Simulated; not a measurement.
# Ni3O: a trial structure relaxed

Where does Ni3O go from the start given, A15 type (Pm-3n, No. 223)?

Computed with an electronic-structure code (DFT r2SCAN, scalar-relativistic, plane waves, PAW, unless a step's input says otherwise).

### Step 1. The starting structure

The structure is cubic, space group Pm-3n (No. 223). Conventional cell: a = 4.238 Å, b = 4.238 Å, c = 4.238 Å, α = 90.00°, β = 90.00°, γ = 90.00°. Around Ni (site symmetry -4m2) lie 2 Ni at 2.12 Å and 4 O at 2.37 Å. O (site symmetry m-3) has 12 Ni at 2.37 Å as nearest neighbours.

Coordinates:

```xyz
8
Lattice="4.2382 0.0000 0.0000 0.0000 4.2382 0.0000 0.0000 0.0000 4.2382" Properties=species:S:1:pos:R:3 pbc="T T T"
Ni    0.0000    2.1191    1.0595
Ni    0.0000    2.1191    3.1786
Ni    1.0595    0.0000    2.1191
Ni    3.1786    0.0000    2.1191
Ni    2.1191    3.1786    0.0000
Ni    2.1191    1.0595    0.0000
O     0.0000    0.0000    0.0000
O     2.1191    2.1191    2.1191
```

### Step 2. A first look at the start

The input, input.yaml:

```yaml
crystal:
  lattice:
    - [4.2381885031, 0.0, 0.0]
    - [0.0, 4.2381885031, 0.0]
    - [0.0, 0.0, 4.2381885031]
  atoms:
    - { symbol: Ni, position: [0.0, 0.5, 0.25], spin: 2.0 }
    - { symbol: Ni, position: [0.0, 0.5, 0.75], spin: 2.0 }
    - { symbol: Ni, position: [0.25, 0.0, 0.5], spin: 2.0 }
    - { symbol: Ni, position: [0.75, 0.0, 0.5], spin: 2.0 }
    - { symbol: Ni, position: [0.5, 0.75, 0.0], spin: 2.0 }
    - { symbol: Ni, position: [0.5, 0.25, 0.0], spin: 2.0 }
    - { symbol: O, position: [0.0, 0.0, 0.0] }
    - { symbol: O, position: [0.5, 0.5, 0.5] }
basis:
  ecutwfc: 500
kpoints:
  mp_grid: { grid: [4, 4, 4] }
hamiltonian:
  xc: r2scan
scf:
  occupations: { method: gaussian, width: 0.1 }
  lower_state_search: "off"
output:
  forces: true
  stress: true
  eigenvalues: true
  populations: true
magnetization:
  spin_polarized: true
```

Command:

```bash
$ dft run input.yaml --threads 1 --pin off --max-ram 2560MiB --backend cpu --events-out ev --progress --plain --runs-dir out
```

Standard output, shortened:

```text
[...]
this state was not tested for a lower state beside it, because the mixer in use, unlike msr1, does not test its closes by its own steps (another_mixer; see scf.mixing.algorithm and scf.lower_state_search)
SCF converged after 31 iterations
Magnetization: 5.9623 μB (62.9812 up, 57.0188 down)
Absolute magnetization: 6.6907 μB (∫|ρ↑−ρ↓|, with the PAW one-centre terms)
Spin contamination: 0.0774 ħ² per cell (⟨S²⟩ above its minimum at these occupations)
[...]
Free energy (F): -36198.841034 eV
[...]
E sigma→0 (E₀):  -36198.811386 eV
Entropy (-TS):   -0.059297 eV (-7.412 meV/atom)
Fermi energy:    17.514971 eV
[...]
--- Forces (eV/Å), atoms counted from 1 ---
[...]
  atom   7  O      0.00000000     0.00000000    -0.00000000
  atom   8  O      0.00000000    -0.00000000     0.00000000
[...]
--- Stress (GPa, compression-positive) ---
       17.964081       0.000000       0.000000
        0.000000      17.964081       0.000000
        0.000000       0.000000      17.964081
  P = ⅓ Tr σ = 17.9641 GPa (179.641 kbar)
--- Band table (eV; the first three rows and the last of 20) ---
[...]
--- Löwdin populations: 8 sites ---
  site symbol       q [e]    m [muB]
     0     Ni     17.5462     0.9200
     1     Ni     17.5462     0.9200
     2     Ni     17.5462     0.9200
     3     Ni     17.5462     0.9200
     4     Ni     17.5462     0.9200
     5     Ni     17.5462     0.9200
     6      O      6.8947     0.3169
     7      O      6.8947     0.3169
  spilling = 0.007780 (of n_electrons = 120.000000)
```

Wall time 22 s (1 thread of Intel Xeon 6975P-C (Granite Rapids), shared host); peak memory 0.6 GiB.

Site by site:

| atom | moment in the atom's sphere (μB) | Löwdin electrons |
| --- | --- | --- |
| Ni1 | 0.95 | 17.55 |
| Ni2 | 0.95 | 17.55 |
| Ni3 | 0.95 | 17.55 |
| Ni4 | 0.95 | 17.55 |
| Ni5 | 0.95 | 17.55 |
| Ni6 | 0.95 | 17.55 |
| O7 | 0.28 | 6.89 |
| O8 | 0.28 | 6.89 |

The Löwdin counts miss 0.93 of the 120 electrons, which the atomic orbitals do not span, so they are no charges.

The probe gives pressure 18.0 GPa, largest force 0.00 eV/Å, gap on this mesh none (metal). With stress or forces this large, a rough relaxation on a coarse mesh goes ahead of the careful one.

(Continued in part 2 of 4.)
